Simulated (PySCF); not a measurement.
**C₇H₁₀Si: a tour of settings**

Which settings matter for C₇H₁₀Si (`C#C[C@@H]1CC[Si@H]1C=C`)?

The runs use PySCF 2.14.0, with density-fitted response routines of our own; the level of theory stands in each step. All values are computed, except where a source is named. Atoms count from 0, in the outputs and in this text.

## Step 1: The molecule as given

18 atoms, charge 0, multiplicity 1; geometry from: GFN2-xTB.

Bonds of the start (Å): C0–C1 1.20, C1–C2 1.43, C2–C3 1.55, C3–C4 1.54, C4–Si5 1.91, Si5–C6 1.88, C6–C7 1.32, Si5–C2 1.94, C0–H8 1.05, C2–H9 1.09, C3–H10 1.09, C3–H11 1.09, C4–H12 1.09, C4–H13 1.09, Si5–H14 1.46, C6–H15 1.08, C7–H16 1.08, C7–H17 1.08.

## Step 2: Nuclear shieldings: PBE0/pcSseg-1

Job settings and geometry (Å):

```
{"job": {"kind": "nmr", "xc": "PBE0", "basis": "pcSseg-1"}, "charge": 0, "multiplicity": 1}
C      1.736588     2.922264     0.587385
C      1.366015     1.784138     0.648375
C      0.929893     0.418872     0.663243
C      1.871851    -0.571998    -0.060997
C      0.839199    -1.393785    -0.853152
Si    -0.526176    -0.098824    -0.502873
C     -2.086517    -0.706555     0.346942
C     -3.311235    -0.336436     0.007761
H      2.062206     3.918685     0.556817
H      0.760446     0.113967     1.699427
H      2.538137    -0.032780    -0.733339
H      2.482922    -1.163593     0.620502
H      0.658371    -2.365663    -0.396751
H      1.125060    -1.570177    -1.886771
H     -0.804489     0.839946    -1.592197
H     -1.971534    -1.405387     1.167532
H     -4.190813    -0.701396     0.515703
H     -3.488685     0.355038    -0.799265
```

Method: GIAO PBE0/pcSseg-1 NMR shielding, non-relativistic, gas phase.

Launch:

```bash
$ OMP_NUM_THREADS=1 python probes_run.py task.json out
```

This one command runs all jobs of the session in turn.

The program printed:

```text
coarse grid: 15432 points
cycle   1  E = -561.5237377002  dE =  9.685e-01  |g| = 5.066e-01  |ddm| = 4.020e+00
cycle   2  E = -561.5233864795  dE =  3.512e-04  |g| = 5.122e-01  |ddm| = 1.117e+00
cycle   3  E = -561.5928152089  dE = -6.943e-02  |g| = 5.464e-02  |ddm| = 5.393e-01
cycle   4  E = -561.5933042332  dE = -4.890e-04  |g| = 3.271e-02  |ddm| = 8.236e-02
cycle   5  E = -561.5935588645  dE = -2.546e-04  |g| = 1.154e-02  |ddm| = 3.579e-02
cycle   6  E = -561.5935902229  dE = -3.136e-05  |g| = 3.906e-03  |ddm| = 1.143e-02
cycle   7  E = -561.5935936737  dE = -3.451e-06  |g| = 1.035e-03  |ddm| = 3.611e-03
final grid: 144104 points
cycle   8  E = -561.6432806432  dE = -3.516e-05  |g| = 8.271e-03  |ddm| = 4.170e-02
cycle   9  E = -561.6432692599  dE =  1.138e-05  |g| = 1.064e-02  |ddm| = 1.709e-02
cycle  10  E = -561.6432973181  dE = -2.806e-05  |g| = 2.660e-03  |ddm| = 1.018e-02
cycle  11  E = -561.6432990615  dE = -1.743e-06  |g| = 3.920e-04  |ddm| = 2.120e-03
cycle  12  E = -561.6432990928  dE = -3.132e-08  |g| = 1.571e-04  |ddm| = 4.690e-04
cycle  13  E = -561.6432990989  dE = -6.019e-09  |g| = 4.018e-05  |ddm| = 1.543e-04
cycle  14  E = -561.6432990992  dE = -3.283e-10  |g| = 1.683e-05  |ddm| = 4.432e-05
converged SCF energy = -561.6432990992

GIAO shielding tensors (ppm)
atom      isotropic    diamagn.    paramagn.     s11        s22        s33       span
  0 C      111.401     258.046    -146.645     45.658     52.824    235.721    190.062
  1 C       95.157     255.502    -160.346    -10.504     -3.370    299.344    309.848
  2 C      165.982     254.166     -88.184    144.517    175.129    178.299     33.781
  3 C      157.342     250.253     -92.911    140.092    152.525    179.409     39.317
  4 C      174.418     254.621     -80.203    153.934    174.401    194.920     40.986
  5 Si     349.015     880.261    -531.246    323.832    345.427    377.785     53.953
  6 C       42.967     261.772    -218.805    -74.583     35.010    168.475    243.057
  7 C       42.392     251.533    -209.141    -81.579     45.403    163.350    244.929
  8 H       30.026      34.378      -4.351     25.132     25.288     39.659     14.527
  9 H       29.080      30.466      -1.386     25.069     29.238     32.933      7.863
 10 H       29.472      31.091      -1.619     25.782     29.186     33.448      7.666
 11 H       29.066      30.119      -1.053     24.989     27.204     35.006     10.017
 12 H       30.289      31.465      -1.175     27.194     27.879     35.794      8.600
 13 H       30.268      30.604      -0.335     26.237     27.438     37.130     10.892
 14 H       26.644      29.999      -3.355     24.093     25.840     29.998      5.905
 15 H       25.134      31.740      -6.606     22.351     24.671     28.380      6.029
 16 H       25.245      27.260      -2.015     22.122     24.519     29.094      6.972
 17 H       25.436      30.507      -5.071     21.680     24.728     29.900      8.220
```

Wall time 30 s (1 thread of Arm Neoverse V1, shared host); peak memory 0.91 GiB.

The references, computed at this level on geometries of the same kind, shield at (ppm): 1H TMS 31.72, 13C TMS 186.9, 29Si TMS 349.2. Their shielding less the atom's gives the shift. The references are single molecules in the gas phase.

| atoms | environment | σ (ppm) | δ (ppm) | δ scaled to CDCl3 |
| --- | --- | --- | --- | --- |
| C7 | terminal =CH2 carbon | 42.4 | 144.5 | 139.1 |
| C6 | alkene CH | 43.0 | 144.0 | 138.6 |
| C1 | alkyne carbon | 95.2 | 91.8 | 87.7 |
| C0 | terminal alkyne carbon | 111.4 | 75.5 | 71.8 |
| C3 | sp3 CH2 in a ring | 157.3 | 29.6 | 27.0 |
| C2 | propargylic sp3 CH bonded to Si | 166.0 | 20.9 | 18.5 |
| C4 | sp3 CH2 bonded to Si | 174.4 | 12.5 | 10.3 |
| H15 | hydrogen on an alkene CH | 25.13 | 6.58 | 6.31 |
| H16 | hydrogen on a terminal =CH2 carbon | 25.25 | 6.47 | 6.21 |
| H17 | hydrogen on a terminal =CH2 carbon | 25.44 | 6.28 | 6.03 |
| H14 | hydrogen on a silicon bonded to 3 C, in a 4-membered ring | 26.64 | 5.07 | – |
| H11 | hydrogen on an sp3 CH2 in a ring | 29.07 | 2.65 | 2.60 |
| H9 | hydrogen on a propargylic sp3 CH bonded to Si | 29.08 | 2.64 | 2.59 |
| H10 | hydrogen on an sp3 CH2 in a ring | 29.47 | 2.24 | 2.22 |
| H8 | hydrogen on a terminal alkyne carbon | 30.03 | 1.69 | 1.70 |
| H13 | hydrogen on an sp3 CH2 bonded to Si | 30.27 | 1.45 | 1.47 |
| H12 | hydrogen on an sp3 CH2 bonded to Si | 30.29 | 1.43 | 1.45 |
| Si5 | silicon bonded to 3 C, H, in a 4-membered ring | 349.0 | 0.1 | – |

The scaled column applies a straight-line fit of computed shieldings to shifts measured in CDCl3 (root-mean-square error 0.16 ppm for H, 1.9 ppm for C).

The run also stored atomic charges by several schemes (e):

| atoms | Mulliken | IAO | Hirshfeld | ESP fit |
| --- | --- | --- | --- | --- |
| C0 | -0.42 | -0.29 | -0.15 | -0.42 |
| C1 | 0.33 | -0.02 | -0.05 | -0.17 |
| C2 | -0.56 | -0.40 | -0.10 | 0.13 |
| C3 | -0.14 | -0.24 | -0.07 | -0.09 |
| C4 | -0.53 | -0.55 | -0.17 | -0.35 |
| Si5 | 0.91 | 0.91 | 0.38 | 0.48 |
| C6 | -0.49 | -0.42 | -0.14 | -0.41 |
| C7 | -0.14 | -0.27 | -0.08 | -0.24 |

Mayer bond orders: C0–C1 2.48, C1–C2 1.07, C2–C3 0.97, C3–C4 1.01, C4–Si5 0.93, Si5–C6 0.92, C6–C7 1.98, Si5–C2 0.82.

Ring of atoms C2, C3, C4, Si5: NICS(0) 0.6, NICS(1) -0.6, NICS(1)zz 4.8 ppm (means of both faces).

## Step 3: Excited states and response: PBE0/def2-SVPD

Settings changed since step 2:

```diff
@@ -1,2 +1,2 @@
-{"job": {"kind": "nmr", "xc": "PBE0", "basis": "pcSseg-1"}, "charge": 0, "multiplicity": 1}
+{"job": {"kind": "uv", "xc": "PBE0", "basis": "def2-SVPD", "nstates": 6, "ntriplets": 2}, "charge": 0, "multiplicity": 1}
 C      1.736588     2.922264     0.587385
```

Method: TDDFT PBE0/def2-SVPD, vertical, gas phase, core orbitals frozen in the response.

The program printed:

```text
coarse grid: 15432 points
cycle   1  E = -561.2686384121  dE =  9.018e-01  |g| = 4.810e-01  |ddm| = 1.071e+01
cycle   2  E = -561.2669077783  dE =  1.731e-03  |g| = 4.883e-01  |ddm| = 2.631e+00
cycle   3  E = -561.3336240898  dE = -6.672e-02  |g| = 5.296e-02  |ddm| = 1.131e+00
cycle   4  E = -561.3340293870  dE = -4.053e-04  |g| = 3.607e-02  |ddm| = 1.952e-01
cycle   5  E = -561.3343537281  dE = -3.243e-04  |g| = 1.194e-02  |ddm| = 7.223e-02
cycle   6  E = -561.3343883198  dE = -3.459e-05  |g| = 3.585e-03  |ddm| = 2.223e-02
cycle   7  E = -561.3343913328  dE = -3.013e-06  |g| = 9.433e-04  |ddm| = 8.102e-03
final grid: 144104 points
cycle   8  E = -561.4137483171  dE = -3.523e-05  |g| = 7.938e-03  |ddm| = 1.668e-01
cycle   9  E = -561.4137383667  dE =  9.950e-06  |g| = 1.006e-02  |ddm| = 3.264e-02
cycle  10  E = -561.4137644327  dE = -2.607e-05  |g| = 2.409e-03  |ddm| = 1.690e-02
cycle  11  E = -561.4137659093  dE = -1.477e-06  |g| = 3.287e-04  |ddm| = 3.685e-03
cycle  12  E = -561.4137659324  dE = -2.308e-08  |g| = 1.470e-04  |ddm| = 1.088e-03
cycle  13  E = -561.4137659378  dE = -5.458e-09  |g| = 3.673e-05  |ddm| = 2.958e-04
cycle  14  E = -561.4137659381  dE = -2.860e-10  |g| = 1.622e-05  |ddm| = 9.586e-05
converged SCF energy = -561.4137659381

Static polarisability (au): isotropic 107.643, principal 82.209 107.422 133.297

Singlet excitations
state   eV       nm        f      main configurations
  1   5.2301    237.1   0.09584   H->L 0.95
  2   5.6948    217.7   0.01545   H-1->L 0.93
  3   6.1271    202.4   0.00667   H->L+1 0.72, H->L+6 0.14
  4   6.2454    198.5   0.08289   H-2->L 0.68, H-3->L 0.18
  5   6.5802    188.4   0.01923   H->L+2 0.27, H->L+5 0.24, H-1->L+1 0.20
  6   6.6447    186.6   0.01771   H->L+3 0.56, H->L+4 0.09, H->L+1 0.08

Triplet excitations (Tamm-Dancoff, eV): 4.1696 4.9432
```

It took 49 s on 1 thread of Arm Neoverse V1, shared host; peak memory 1.1 GiB.

The orbitals next to the gap, with their largest atomic shares:

| orbital | eV | atoms |
| --- | --- | --- |
| HOMO−3 | -8.58 | C6 26 %, C7 21 %, Si5 10 % |
| HOMO−2 | -8.03 | C4 21 %, C6 17 %, C7 16 % |
| HOMO−1 | -7.41 | C0 35 %, C1 32 %, C2 8 % |
| HOMO | -6.85 | C0 30 %, C1 25 %, C2 16 % |
| LUMO | -0.78 | C7 34 %, C6 27 %, Si5 12 % |
| LUMO+1 | 0.63 | C3 12 %, Si5 11 %, C2 9 % |
| LUMO+2 | 0.81 | Si5 19 %, C7 17 %, C6 14 % |

With each of the 6 states as a Gaussian band of 0.4 eV half-width at 1/e, the curve within the window shown has maxima at 236 nm (ε 4,100), 197 nm (ε 4,400) L/(mol cm). Beyond the last state computed it falls off for lack of states. The curve at chosen wavelengths:

| nm | ε (L/mol/cm) |
| --- | --- |
| 179 | 910 |
| 183 | 1747 |
| 186 | 2496 |
| 190 | 3481 |
| 193 | 4057 |
| 197 | 4400 |
| 200 | 4279 |
| 204 | 3716 |
| 207 | 3161 |
| 211 | 2518 |
| 215 | 2198 |
| 218 | 2220 |
| 222 | 2555 |
| 225 | 2954 |
| 229 | 3519 |
| 232 | 3854 |
| 236 | 4060 |
| 240 | 3931 |
| 243 | 3634 |
| 247 | 3055 |
| 250 | 2555 |
| 254 | 1897 |
| 257 | 1455 |
| 261 | 971 |
| 264 | 693 |
| 268 | 423 |

Ground-state properties from the same run:

| property | computed |
| --- | --- |
| dipole moment (D) | 1.68 |
| polarisability (Å³) | 15.95 |
| HOMO–LUMO gap (eV) | 6.07 |
| −ε(HOMO) (eV) | 6.85 |

(Continued in part 2 of 2.)
